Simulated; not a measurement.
# Hf2N: the cost of one run

Program: an electronic-structure code. Level of theory: DFT PBE, scalar-relativistic, plane waves, PAW. These are calculated values, not measurements.

## (1) Starting point

Symmetry: Pmmm, No. 47, orthorhombic system. The conventional cell has a = 3.242 Å, b = 7.514 Å, c = 30.587 Å, α = 90.00°, β = 90.00°, γ = 90.00°. Hf (site symmetry mm2) is surrounded by 2 N at 2.23 Å. Hf (site symmetry m) has 3 N at 2.22 to 2.23 Å as nearest neighbours. N (site symmetry mm2) is surrounded by 5 Hf at 2.22 to 2.23 Å. Around N (site symmetry mm2) lie 6 Hf at 2.22 to 2.23 Å. Hf (site symmetry mm2) is surrounded by 3 N at 2.22 to 2.23 Å. Hf (site symmetry m2m) has 3 N at 2.22 to 2.23 Å as nearest neighbours. N (site symmetry mmm) has 6 Hf at 2.22 to 2.23 Å as nearest neighbours. Only part of the 9 independent sites is listed.

As a file:

```cif
data_structure
_symmetry_space_group_name_H-M 'P 1'
_symmetry_Int_Tables_number 1
_cell_length_a 3.2421
_cell_length_b 7.5139
_cell_length_c 30.5865
_cell_angle_alpha 90.000
_cell_angle_beta 90.000
_cell_angle_gamma 90.000
_cell_volume 745.11
loop_
_atom_site_label
_atom_site_type_symbol
_atom_site_fract_x
_atom_site_fract_y
_atom_site_fract_z
_atom_site_occupancy
Hf1 Hf 0.00000 0.00000 0.32694 1
Hf2 Hf 0.50000 0.70446 0.37717 1
Hf3 Hf 0.50000 0.29554 0.37717 1
N1 N 0.00000 0.50000 0.37717 1
N2 N 0.50000 0.00000 0.37717 1
Hf4 Hf 0.00000 0.00000 0.42740 1
Hf5 Hf 0.00000 0.50000 0.44977 1
Hf6 Hf 0.50000 0.20446 0.50000 1
Hf7 Hf 0.50000 0.79554 0.50000 1
N3 N 0.00000 0.00000 0.50000 1
N4 N 0.50000 0.50000 0.50000 1
Hf8 Hf 0.00000 0.50000 0.55023 1
Hf9 Hf 0.00000 0.00000 0.57260 1
Hf10 Hf 0.50000 0.70446 0.62283 1
Hf11 Hf 0.50000 0.29554 0.62283 1
N5 N 0.00000 0.50000 0.62283 1
N6 N 0.50000 0.00000 0.62283 1
Hf12 Hf 0.00000 0.00000 0.67306 1
```

Slab cut from the bulk at the bulk's listed lattice constants, lower half held.

## (2) Relaxing the atoms

input.yaml reads:

```yaml
crystal:
  lattice:
    - [3.24209839, 0.0, 0.0]
    - [0.0, 7.51389205, 0.0]
    - [0.0, 0.0, 30.5865275649]
  atoms:
    - { symbol: Hf, position: [0.0, 0.0, 0.3269413299] }
    - { symbol: Hf, position: [0.5, 0.70446363, 0.3771699062] }
    - { symbol: Hf, position: [0.5, 0.29553637, 0.3771699062] }
    - { symbol: "N", position: [0.0, 0.5, 0.3771699062] }
    - { symbol: "N", position: [0.5, 0.0, 0.3771699062] }
    - { symbol: Hf, position: [0.0, 0.0, 0.4273984826] }
    - { symbol: Hf, position: [0.0, 0.5, 0.4497714237] }
    - { symbol: Hf, position: [0.5, 0.20446363, 0.5] }
    - { symbol: Hf, position: [0.5, 0.79553637, 0.5] }
    - { symbol: "N", position: [0.0, 0.0, 0.5] }
    - { symbol: "N", position: [0.5, 0.5, 0.5] }
    - { symbol: Hf, position: [0.0, 0.5, 0.5502285763] }
    - { symbol: Hf, position: [0.0, 0.0, 0.5726015174] }
    - { symbol: Hf, position: [0.5, 0.70446363, 0.6228300938] }
    - { symbol: Hf, position: [0.5, 0.29553637, 0.6228300938] }
    - { symbol: "N", position: [0.0, 0.5, 0.6228300938] }
    - { symbol: "N", position: [0.5, 0.0, 0.6228300938] }
    - { symbol: Hf, position: [0.0, 0.0, 0.6730586701] }
basis:
  ecutwfc: 420.0
  fft_grid_basis: typed
kpoints:
  mp_grid: { grid: [8, 4, 1] }
hamiltonian:
  xc: pbe
  pseudopotentials: { kind: paw }
scf:
  occupations: { method: gaussian, width: 0.05 }
output:
  forces: true
  eigenvalues: true
efield:
  axis: 3
  dipole_correction: true
  ramp_width: 0.04
relax:
  adjacent_minimum: "off"
  f_tol: 0.04
  max_steps: 40
  constraints: [{ sites: [0, 1, 2, 3, 4, 5, 6] }]
```

Launch:

```bash
$ dft run input.yaml --threads 2 --pin off --max-ram 4423MiB --backend cpu --events-out ev --progress --plain --runs-dir out
```

What time and memory should one allow on 2 threads of Intel Xeon Platinum 8259CL at 2.50GHz (Skylake/Cascade Lake), shared host?

About 11 min, with a peak of 2.8 GiB.
